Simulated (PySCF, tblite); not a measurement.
**C5H10AsN: geometry, infrared bands and NMR shifts**

Wanted: the infrared bands and NMR shifts of C5H10AsN (`C[AsH][C@@H]1C=NCC1`), by calculation.

Computed with tblite 0.8.0 and PySCF 2.14.0, with density-fitted response routines of our own, on a single molecule in the gas phase. Atoms count from 0, in the outputs and in this text.

## Step 1: The molecule as given

17 atoms, charge 0, multiplicity 1; geometry from: force field or distance geometry start.

Bonds of the start (Å): C0–As1 1.96, As1–C2 1.91, C2–C3 1.50, C3–N4 1.30, N4–C5 1.46, C5–C6 1.54, C6–C2 1.50, C0–H7 1.12, C0–H8 1.11, C0–H9 1.13, As1–H10 1.54, C2–H11 1.13, C3–H12 1.09, C5–H13 1.08, C5–H14 1.10, C6–H15 1.09, C6–H16 1.11.

## Step 2: Geometry optimisation with GFN2-xTB

What the job is given:

```
{"job": {"kind": "relax", "xc": "GFN2-xTB", "basis": "xTB"}, "charge": 0, "multiplicity": 1}
C      2.812600    -0.018300     0.278900
As     1.337100    -1.211800    -0.214700
C     -0.253500    -0.173200    -0.418900
C     -0.213700     1.205400     0.162300
N     -1.414800     1.611400     0.444500
C     -2.367100     0.578300     0.050500
C     -1.504900    -0.680700     0.243700
H      3.089700     0.561800    -0.638800
H      3.685800    -0.550600     0.718400
H      2.452600     0.688800     1.086100
H      1.230700    -2.498600     0.631600
H     -0.455700    -0.081200    -1.523500
H      0.687900     1.777300     0.369000
H     -3.255900     0.568900     0.665000
H     -2.533100     0.638400    -1.040200
H     -1.940600    -1.568500    -0.211600
H     -1.364300    -0.835500     1.336200
```

Run with:

```bash
$ OMP_NUM_THREADS=1 python probes_run.py task.json out
```

The driver reads the jobs from task.json and runs them one after another.

Output:

```text
step      E/eV     max force
  0    -571.50001    4.469
  1    -571.92268    3.259
  2    -572.32741    1.957
  3    -572.48352    1.002
  4    -572.55642    0.910
  5    -572.60872    0.771
  6    -572.66562    0.798
  7    -572.71473    0.673
  8    -572.74885    0.520
  9    -572.77727    0.511
 10    -572.80586    0.397
 11    -572.83136    0.394
 12    -572.85136    0.407
 13    -572.87030    0.400
 14    -572.88707    0.328
 15    -572.90204    0.285
 16    -572.91487    0.227
 17    -572.92566    0.219
 18    -572.93683    0.294
 19    -572.95015    0.309
 20    -572.96461    0.282
 21    -572.97879    0.286
 22    -572.99324    0.363
 23    -573.00943    0.372
 24    -573.02575    0.306
 25    -573.03903    0.265
 26    -573.04874    0.211
 27    -573.05755    0.217
 28    -573.06666    0.217
 29    -573.07451    0.235
 30    -573.08006    0.215
 31    -573.08421    0.194
 32    -573.08802    0.195
 33    -573.09207    0.186
 34    -573.09690    0.212
 35    -573.10272    0.185
 36    -573.10663    0.166
 37    -573.11052    0.170
 38    -573.11610    0.193
 39    -573.12328    0.200
 40    -573.12975    0.203
 41    -573.13470    0.198
 42    -573.12787    0.465
 43    -573.14170    0.141
 44    -573.14414    0.124
 45    -573.14996    0.164
 46    -573.15143    0.171
 47    -573.15483    0.147
 48    -573.15744    0.118
 49    -573.15988    0.117
 50    -573.16197    0.122
 51    -573.16468    0.166
 52    -573.16823    0.134
 53    -573.17082    0.221
 54    -573.17537    0.154
 55    -573.17848    0.136
 56    -573.18316    0.118
 57    -573.18609    0.151
 58    -573.19147    0.147
 59    -573.19535    0.218
 60    -573.19724    0.232
 61    -573.20092    0.140
 62    -573.20401    0.112
 63    -573.20792    0.118
 64    -573.20972    0.143
 65    -573.21120    0.135
 66    -573.21287    0.090
 67    -573.21404    0.078
 68    -573.21511    0.087
 69    -573.21601    0.110
 70    -573.21714    0.096
 71    -573.21887    0.132
 72    -573.22117    0.137
 73    -573.22316    0.125
 74    -573.22454    0.088
 75    -573.22557    0.088
 76    -573.22665    0.078
 77    -573.22783    0.082
 78    -573.22895    0.088
 79    -573.22968    0.086
 80    -573.23099    0.092
 81    -573.23242    0.091
 82    -573.23380    0.076
 83    -573.23464    0.078
 84    -573.23524    0.068
 85    -573.23582    0.059
 86    -573.23642    0.067
 87    -573.23695    0.049
 88    -573.23728    0.057
 89    -573.23754    0.045
 90    -573.23783    0.037
 91    -573.23810    0.038
 92    -573.23836    0.035
 93    -573.23856    0.032
 94    -573.23872    0.036
 95    -573.23890    0.046
 96    -573.23921    0.051
 97    -573.23973    0.061
 98    -573.24050    0.054
 99    -573.24126    0.062
100    -573.24167    0.087
101    -573.24237    0.053
102    -573.24280    0.044
103    -573.24318    0.046
104    -573.24339    0.041
105    -573.24353    0.031
106    -573.24364    0.027
107    -573.24374    0.021
108    -573.24385    0.023
109    -573.24394    0.024
110    -573.24402    0.021
111    -573.24409    0.022
112    -573.24419    0.025
113    -573.24431    0.029
114    -573.24446    0.027
115    -573.24457    0.030
116    -573.24467    0.026
117    -573.24477    0.021
118    -573.24488    0.023
119    -573.24492    0.010
120    -573.24494    0.011
121    -573.24495    0.010
122    -573.24497    0.009
```

The steps of the relaxation: (not every step is listed)

| step | energy from step 0 (eV) | largest force (eV/Å) |
| --- | --- | --- |
| 0 | 0.0000 | 4.4692 |
| 1 | -0.4227 | 3.2587 |
| 2 | -0.8274 | 1.9570 |
| 3 | -0.9835 | 1.0019 |
| 4 | -1.0564 | 0.9104 |
| 5 | -1.1087 | 0.7713 |
| 6 | -1.1656 | 0.7984 |
| 7 | -1.2147 | 0.6731 |
| 8 | -1.2488 | 0.5199 |
| 18 | -1.4368 | 0.2938 |
| 28 | -1.5666 | 0.2174 |
| 38 | -1.6161 | 0.1930 |
| 48 | -1.6574 | 0.1184 |
| 58 | -1.6915 | 0.1466 |
| 68 | -1.7151 | 0.0873 |
| 78 | -1.7289 | 0.0881 |
| 88 | -1.7373 | 0.0568 |
| 98 | -1.7405 | 0.0538 |
| 108 | -1.7438 | 0.0228 |
| 117 | -1.7448 | 0.0206 |
| 118 | -1.7449 | 0.0226 |
| 119 | -1.7449 | 0.0101 |
| 120 | -1.7449 | 0.0110 |
| 121 | -1.7449 | 0.0104 |
| 122 | -1.7450 | 0.0086 |

Close pairs (by a distance rule), those that changed most:

| bond | before (Å) | after (Å) | change (Å) |
| --- | --- | --- | --- |
| As1–C2 | 1.911 | 2.014 | +0.103 |
| C0–H9 | 1.132 | 1.087 | -0.045 |
| As1–H10 | 1.544 | 1.506 | -0.038 |
| C3–N4 | 1.299 | 1.262 | -0.037 |
| C2–H11 | 1.127 | 1.095 | -0.032 |
| C0–H7 | 1.120 | 1.090 | -0.030 |
| C2–C6 | 1.504 | 1.534 | +0.030 |
| C0–H8 | 1.113 | 1.090 | -0.023 |

The end geometry stands in the next job.

## Step 3: Harmonic vibrations with GFN2-xTB

What the job is given:

```
{"job": {"kind": "ir", "xc": "GFN2-xTB", "basis": "xTB"}, "charge": 0, "multiplicity": 1}
C      2.719322    -0.133278     0.379456
As     1.122337    -1.283893     0.530937
C     -0.133367    -0.232156    -0.640901
C     -0.225846     1.176288    -0.174241
N     -1.268332     1.481853     0.467686
C     -2.132304     0.326470     0.551498
C     -1.582500    -0.701415    -0.459230
H      3.109538    -0.182220    -0.637581
H      3.494137    -0.499130     1.052717
H      2.504383     0.902934     0.629066
H      0.642780    -0.654318     1.811884
H      0.230263    -0.320218    -1.669648
H      0.547412     1.911205    -0.342543
H     -2.084387    -0.053397     1.579320
H     -3.161320     0.628474     0.350570
H     -2.129452    -0.629493    -1.402216
H     -1.659661    -1.725676    -0.088298
```

Output:

```text
mode    cm-1     km/mol
  1      15.8      1.99
  2      92.0      0.33
  3     120.3      0.24
  4     183.7      1.78
  5     204.4      3.07
  6     261.1      2.01
  7     412.5      1.57
  8     551.0     33.70
  9     569.4     61.51
 10     654.5      0.82
 11     668.9      4.04
 12     748.7     19.82
 13     807.5     35.87
 14     808.9      4.89
 15     847.2      0.49
 16     870.7      1.80
 17     885.8     69.74
 18     968.9      0.75
 19     972.2     75.76
 20    1021.0      4.32
 21    1042.7      6.30
 22    1065.3      7.09
 23    1115.4     25.37
 24    1149.1     21.64
 25    1171.7      0.16
 26    1216.6      6.70
 27    1226.7     26.55
 28    1277.0      4.17
 29    1294.4      5.82
 30    1308.7      1.06
 31    1453.9      2.66
 32    1458.7      1.24
 33    1462.2      2.41
 34    1479.3      2.21
 35    1693.3    121.58
 36    1909.4    683.37
 37    2902.4     44.47
 38    2907.5     34.95
 39    2952.8     47.46
 40    2966.4     43.44
 41    2978.3     34.55
 42    2982.9     52.29
 43    2989.9     29.42
 44    3007.5     15.68
 45    3071.2     44.97
```

The strongest bands and the atoms that carry them (share of the mass-weighted mode):

| cm⁻¹ | km/mol | atoms |
| --- | --- | --- |
| 569 | 61.5 | C0 63 %, As1 17 % |
| 886 | 69.7 | H10 35 %, H7 25 %, H9 16 %, C0 15 % |
| 972 | 75.8 | C2 25 %, H12 20 %, C3 13 %, H16 11 % |
| 1693 | 121.6 | C3 52 %, N4 45 % |
| 1909 | 683.4 | H10 99 % |
| 2953 | 47.5 | H16 68 %, H15 20 % |
| 2983 | 52.3 | H14 85 % |
| 3071 | 45.0 | H12 92 % |

## Step 4: NMR shieldings: PBE0/pcSseg-1

Same as in step 3 but for these lines:

```diff
@@ -1,2 +1,2 @@
-{"job": {"kind": "ir", "xc": "GFN2-xTB", "basis": "xTB"}, "charge": 0, "multiplicity": 1}
+{"job": {"kind": "nmr", "xc": "PBE0", "basis": "pcSseg-1"}, "charge": 0, "multiplicity": 1}
 C      2.719322    -0.133278     0.379456
```

With the program's defaults for keys left out, this is: GIAO PBE0/pcSseg-1 NMR shielding, non-relativistic, gas phase.

Output:

```text
coarse grid: 63072 points
cycle   1  E = -2486.2546446428  dE = -2.614e-02  |g| = 7.833e-01  |ddm| = 3.785e+00
cycle   2  E = -2486.2186632535  dE =  3.598e-02  |g| = 7.617e-01  |ddm| = 9.683e-01
cycle   3  E = -2486.3005510768  dE = -8.189e-02  |g| = 2.298e-01  |ddm| = 7.366e-01
cycle   4  E = -2486.3109747485  dE = -1.042e-02  |g| = 8.162e-02  |ddm| = 2.178e-01
cycle   5  E = -2486.3122677550  dE = -1.293e-03  |g| = 1.432e-02  |ddm| = 7.230e-02
cycle   6  E = -2486.3123230545  dE = -5.530e-05  |g| = 3.226e-03  |ddm| = 1.806e-02
cycle   7  E = -2486.3123253871  dE = -2.333e-06  |g| = 1.148e-03  |ddm| = 4.100e-03
final grid: 133832 points
cycle   8  E = -2486.3123574755  dE =  1.421e-07  |g| = 1.493e-03  |ddm| = 3.190e-03
cycle   9  E = -2486.3123569870  dE =  4.885e-07  |g| = 2.044e-03  |ddm| = 3.239e-03
cycle  10  E = -2486.3123580432  dE = -1.056e-06  |g| = 1.192e-04  |ddm| = 1.839e-03
cycle  11  E = -2486.3123580469  dE = -3.680e-09  |g| = 2.475e-05  |ddm| = 1.324e-04
cycle  12  E = -2486.3123580470  dE = -9.368e-11  |g| = 7.722e-06  |ddm| = 2.248e-05
converged SCF energy = -2486.3123580470

GIAO shielding tensors (ppm)
atom      isotropic    diamagn.    paramagn.     s11        s22        s33       span
  0 C      183.535     248.064     -64.529    169.591    189.898    191.116     21.525
  1 As    1473.093    2875.305   -1402.212   1288.064   1472.951   1658.263    370.198
  2 C      141.700     249.361    -107.661    121.048    147.846    156.206     35.158
  3 C       13.615     253.545    -239.929    -93.099     25.276    108.669    201.769
  4 N     -104.665     327.657    -432.322   -428.308   -110.733    225.045    653.353
  5 C      123.459     248.639    -125.180     86.045    119.804    164.527     78.482
  6 C      154.392     249.468     -95.076    128.810    162.237    172.129     43.319
  7 H       30.819      29.651       1.168     25.966     28.110     38.381     12.415
  8 H       30.863      28.014       2.849     25.270     27.353     39.966     14.696
  9 H       29.919      30.722      -0.803     23.354     28.903     37.498     14.144
 10 H       28.333      30.852      -2.519     21.571     26.220     37.209     15.638
 11 H       29.134      32.679      -3.545     24.448     28.125     34.828     10.380
 12 H       23.864      32.019      -8.155     21.304     22.737     27.551      6.246
 13 H       27.732      30.180      -2.448     24.465     26.493     32.238      7.773
 14 H       27.383      28.805      -1.422     23.175     26.058     32.916      9.741
 15 H       29.572      30.545      -0.973     23.723     27.514     37.481     13.758
 16 H       29.870      31.095      -1.226     25.395     29.664     34.550      9.155
```

Wall time 45 s (1 thread of Arm Neoverse V1, shared host); peak memory 0.99 GiB.

Shifts follow as δ = σ(reference) − σ, with reference shieldings (ppm) from runs at the same level and on the same kind of geometry: ¹H TMS 31.72, ¹³C TMS 186.9, ¹⁵N NH3 267.7, ⁷⁵As AsH3 1989. The references are single molecules in the gas phase, so shifts against H2O, NH3, PH3, H3PO4 or CFCl3 are not on the usual liquid scales and can be off by tens of ppm. Shifts against hydride references such as AlH4− lie on their own scale. Atoms listed in one row are averaged.

| atoms | environment | σ (ppm) | δ (ppm) |
| --- | --- | --- | --- |
| C3 | C=N carbon | 13.6 | 173.3 |
| C5 | sp3 CH2 bonded to N | 123.5 | 63.5 |
| C2 | sp3 CH bonded to As | 141.7 | 45.2 |
| C6 | sp3 CH2 in a ring | 154.4 | 32.5 |
| C0 | methyl carbon bonded to As | 183.5 | 3.4 |
| H12 | hydrogen on a C=N carbon | 23.86 | 7.85 |
| H14 | hydrogen on an sp3 CH2 bonded to N | 27.38 | 4.33 |
| H13 | hydrogen on an sp3 CH2 bonded to N | 27.73 | 3.98 |
| H10 | hydrogen on an arsenic bonded to 2 C | 28.33 | 3.38 |
| H11 | hydrogen on an sp3 CH bonded to As | 29.13 | 2.58 |
| H15 | hydrogen on an sp3 CH2 in a ring | 29.57 | 2.14 |
| H16 | hydrogen on an sp3 CH2 in a ring | 29.87 | 1.85 |
| H7, H8, H9 | hydrogen on a methyl carbon bonded to As | 30.53 | 1.18 |
| As1 | arsenic bonded to 2 C, H | 1473 | 516 |
| N4 | imine nitrogen | -104.7 | 372.4 |

Charges from the same density, by scheme (e):

| atoms | Mulliken | IAO | Hirshfeld | ESP fit |
| --- | --- | --- | --- | --- |
| C0 | -0.44 | -0.61 | -0.17 | -0.27 |
| As1 | 0.10 | 0.36 | 0.18 | -0.22 |
| C2 | -0.47 | -0.31 | -0.08 | 0.18 |
| C3 | 0.15 | 0.01 | 0.03 | 0.18 |
| N4 | -0.38 | -0.29 | -0.18 | -0.61 |
| C5 | -0.03 | -0.16 | -0.03 | 0.39 |
| C6 | -0.19 | -0.28 | -0.08 | -0.41 |

Mayer bond orders: C0–As1 1.04, As1–C2 0.92, C2–C3 0.95, C3–N4 1.93, N4–C5 1.00, C5–C6 1.01, C6–C2 1.00.

Ring of atoms C2, C3, N4, C5, C6: NICS(0) -1.9, NICS(1) -4.0, NICS(1)zz -6.5 ppm (means of both faces).

Orbitals, density, ELF and potential are computed afterwards from the orbital file.

Frontier orbitals at PBE0/pcSseg-1, with the share of their density that lies nearest to each atom:

| orbital | energy (eV) | lies on |
| --- | --- | --- |
| HOMO | -6.75 | As1 42 %; N4 23 %; C2 10 % |
| LUMO | -0.22 | N4 27 %; C3 23 %; As1 18 % |

ELF in a plane through or near 5 of the atoms.

Ten even steps from ' ' (0.00) to '@' (1.00):
```
                                                        
                                                        
                              ..----..                  
                            ..++##%%**..                
                            ::##@@@@##::                
            ..##%%--    ....--##@@@@##..                
            **@@@@@@..  ::==**##::**++..--####..        
          ..**@@@@@@==  ::++##%%++%%****@@@@@@**        
        ..::++@@@@@@--  ..==++====##::%%@@@@@@%%        
        --++++--==##==....--==....++::**@@@@@@##        
        ==**##::::%%**==**##++==++%%@@++::--::          
        ::==++++**%%--..++%%****++::++--                
          ..::::--++::::--**====******--                
                ..++++--++==....##@@%%==                
                ::**##%%##==    ##@@%%==                
                ::**%%%%##--    ==%%**::                
                ..++####**::      ::..                  
                  ..----::                              
                                                        
                                                        
```
The map spans 12.3 Å across and 8.5 Å up, centred on the molecule. Atoms in the plane (x, y in Å): C0 (-2.7, -0.1), N4 (1.3, 1.5), C5 (2.1, 0.5), H9 (-2.5, 1.0), H14 (3.1, 0.7).

On the surface of density 0.002 e/bohr³ the electrostatic potential runs from -1.92 V near N4 to 0.92 V near H12.

## Step 5: What came out

| quantity | value |
| --- | --- |
| strongest single infrared mode (GFN2-xTB) | 1909 cm⁻¹, 683 km/mol |
| zero-point energy (GFN2-xTB) | 85.4 kcal/mol |
| ¹³C shifts against TMS (PBE0/pcSseg-1) | 173.3, 63.5, 45.2, 32.5, 3.4 ppm |
| ¹H shifts against TMS (PBE0/pcSseg-1, means over atoms taken as alike) | 7.85, 4.33, 3.98, 3.38, 2.58, 2.14, 1.85, 1.18 ppm |
| ⁷⁵As shifts against AsH3 (PBE0/pcSseg-1) | 516 ppm |
| ¹⁵N shifts against NH3 (PBE0/pcSseg-1) | 372.4 ppm |
| surface potential, least and greatest | -1.92 V and 0.92 V |

In words: The optimisation took 122 steps and gained 1.745 eV; among the close pairs (by a distance rule), As1–C2 changed most, from 1.911 to 2.014 Å. All 45 modes are real, so the xTB geometry is a minimum. The strongest single mode, at 1909 cm⁻¹, moves mainly H10. Unscaled tight-binding wavenumbers are off by several per cent, some by more. Its intensities can rank the bands wrongly. At PBE0/pcSseg-1: Shielding is most anisotropic at N4 (span 653 ppm, paramagnetic term -432 ppm). Spin-orbit coupling is left out, which matters for shieldings and couplings at and beside the heavy atoms.
